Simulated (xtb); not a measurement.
# GFN2-xTB run of C2H4BrOSi (SMILES O=CC[SiH]Br)

Wanted: a structure relaxation of C2H4BrOSi. 

Program for the calculation: xtb 6.7.1 later snapshot.

5 further runs of the same task are left out: 1 that didn't finish, 4 set aside as unsound or not needed.

### Step 1. The system as given

C2H4BrOSi: 9 atoms, total charge 0, spin state doublet. As SMILES, `O=CC[SiH]Br`. The coordinates come from a GFN2-xTB relaxation. This is one conformer, not always the lowest. The run starts from this shape.

Bond lengths: O1–C2 1.205 Å, C2–C3 1.481 Å, C3–Si4 1.917 Å, Si4–Br5 2.233 Å, C2–H6 1.108 Å, C3–H7 1.088 Å, C3–H8 1.088 Å, Si4–H9 1.454 Å. Some angles: O1–C2–C3 124.6°, C2–C3–Si4 102.6°, C3–Si4–Br5 108.3°, O1–C2–H6 121.2°, C3–C2–H6 114.0°, C2–C3–H7 110.9°, C2–C3–H8 112.3°, Si4–C3–H7 109.1°, Si4–C3–H8 111.3°, C3–Si4–H9 114.9°.

### Step 2. A structure relaxation at GFN2-xTB

File start.xyz:

```xyz
9
C2H4BrOSi
O      0.35563     0.93288     1.80747
C      0.74781     0.55858     0.73098
C      0.44390    -0.76447     0.13884
Si    -1.23658    -0.45852    -0.73140
Br    -0.89379     0.92615    -2.44998
H      1.31872     1.23209     0.06210
H      0.31136    -1.51538     0.91502
H      1.20374    -1.08219    -0.57162
H     -2.25079     0.17086     0.09859
```

Launch:

```sh
xtb start.xyz --gfn 2 --uhf 1 --opt vtight > xtb.out 2> xtb.err
```

What it wrote:

```text
* xtb version 6.7.1
[...]
          :  # basis functions                  36          :
[...]
          :  # electrons                        29          :
[...]
          :  Hamiltonian                  GFN2-xTB          :
[...]
          :  net charge                          0          :
          :  unpaired electrons                  1          :
[...]
   *** convergence criteria satisfied after 15 iterations ***
[...]
   *** GEOMETRY OPTIMIZATION CONVERGED AFTER 10 ITERATIONS ***
[...]
   *** convergence criteria satisfied after 3 iterations ***
[...]
         ::                     SUMMARY                     ::
         :::::::::::::::::::::::::::::::::::::::::::::::::::::
         :: total energy             -16.164311198764 Eh    ::
         :: gradient norm              0.000062180138 Eh/a0 ::
         :: HOMO-LUMO gap              2.028139200128 eV    ::
         ::.................................................::
         :: SCC energy               -16.296677504950 Eh    ::
         :: -> isotropic ES            0.040686228251 Eh    ::
         :: -> anisotropic ES         -0.002497013404 Eh    ::
         :: -> anisotropic XC         -0.007803187493 Eh    ::
         :: -> dispersion             -0.006871533138 Eh    ::
         :: repulsion energy           0.132366306186 Eh    ::
         :: add. restraining           0.000000000000 Eh    ::
         :: total charge               0.000000000000 e     ::
         :::::::::::::::::::::::::::::::::::::::::::::::::::::
[...]
        15        1.0000           -0.3402941              -9.2599 (HOMO)
        16                         -0.2657613              -7.2317 (LUMO)
[...]
     #   Z          covCN         q      C6AA      α(0)
     1   8          0.856    -0.367    21.040     6.150
     2   6          2.852     0.199    23.769     7.991
     3   6          3.700    -0.156    23.691     6.961
     4  14          2.716     0.449   177.130    29.229
     5  35          0.827    -0.202   190.399    22.247
     6   1          0.922     0.009     2.903     2.665
     7   1          0.925     0.050     2.320     2.382
     8   1          0.925     0.052     2.297     2.370
     9   1          0.921    -0.033     3.710     3.012
[...]
     #   Z sym  total        # sym  WBO       # sym  WBO       # sym  WBO
 ---------------------------------------------------------------------------
     1   8      2.074 --     2      1.839
     2   6      3.932 --     1      1.839     3      1.071     6      0.934
     3   6      3.988 --     2      1.071     7      0.976     8      0.973
                             4      0.776
     4  14      3.019 --     5      1.200     9      0.876     3      0.776
     5  35      1.323 --     4      1.200
     6   1      1.000 --     2      0.934
     7   1      0.997 --     3      0.976
     8   1      0.997 --     3      0.973
     9   1      0.997 --     4      0.876
 ---------------------------------------------------------------------------
[...]
molecular dipole:
                 x           y           z       tot (Debye)
 q only:       -0.493      -1.178      -0.673
   full:       -0.260      -1.532       0.426       4.096
molecular quadrupole (traceless):
[...]
          | TOTAL ENERGY              -16.164311198764 Eh   |
          | GRADIENT NORM               0.000062180138 Eh/α |
          | HOMO-LUMO GAP               2.028139200128 eV   |
           -------------------------------------------------
[...]
```

Standard error:

```text
normal termination of xtb
```

It also wrote xtbopt.xyz:

```text
9
 energy: -16.164311198764 gnorm: 0.000062180138 xtb: 6.7.1
O            0.35343519651938        0.92296721782362        1.81613496044262
C            0.74478275713335        0.55679545006366        0.73608838903482
C            0.44502520197094       -0.76329494021296        0.13666453713386
Si          -1.24005357301325       -0.45631943460176       -0.72557192639935
Br          -0.89343629058889        0.90271832342197       -2.46385372246006
H            1.31166277688236        1.23664248783885        0.07155129545839
H            0.31994416677269       -1.52038667163691        0.90803123169430
H            1.20202086068205       -1.07266372008319       -0.58035488629046
H           -2.24338109635861        0.19354128738671        0.10131012138588
```

Wall time 0.058 s (1 thread of Arm Neoverse V2, shared host).

Step by step:

```
step  energy from the first frame kept (eV)
   0                                 0.0000
   1                                 0.0000
   2                                -0.0001
   3                                -0.0001
   4                                -0.0001
   5                                -0.0001
   6                                -0.0002
   7                                -0.0002
   8                                -0.0002
   9                                -0.0002
```

After the run. Bond lengths: O1–C2 1.206 Å, C2–C3 1.480 Å, C3–Si4 1.918 Å, Si4–Br5 2.234 Å, C2–H6 1.107 Å, C3–H7 1.088 Å, C3–H8 1.088 Å, Si4–H9 1.454 Å. Some angles: O1–C2–C3 124.6°, C2–C3–Si4 102.5°, C3–Si4–Br5 108.1°, O1–C2–H6 121.2°, C3–C2–H6 114.1°, C2–C3–H7 110.9°, C2–C3–H8 112.3°, Si4–C3–H7 109.2°, Si4–C3–H8 111.1°, C3–Si4–H9 115.0°.

### Step 3. Outcome

Level: GFN2-xTB.

| quantity | value |
| --- | --- |
| total energy at the end | -16.16431 Eh |
| dipole moment | 4.10 D |
| HOMO energy (partly filled) | -9.26 eV |
| LUMO energy | -7.23 eV |
| dispersion energy | -18.04 kJ/mol |
| mean polarisability (D4 model) | 83.0 bohr³ |

In words: At the final geometry: Bond lengths: O1–C2 1.206 Å, C2–C3 1.480 Å, C3–Si4 1.918 Å, Si4–Br5 2.234 Å, C2–H6 1.107 Å, C3–H7 1.088 Å, C3–H8 1.088 Å, Si4–H9 1.454 Å. Some angles: O1–C2–C3 124.6°, C2–C3–Si4 102.5°, C3–Si4–Br5 108.1°, O1–C2–H6 121.2°, C3–C2–H6 114.1°, C2–C3–H7 110.9°, C2–C3–H8 112.3°, Si4–C3–H7 109.2°, Si4–C3–H8 111.1°, C3–Si4–H9 115.0°. The optimisation took 10 steps and changed the energy by -0.000 eV.
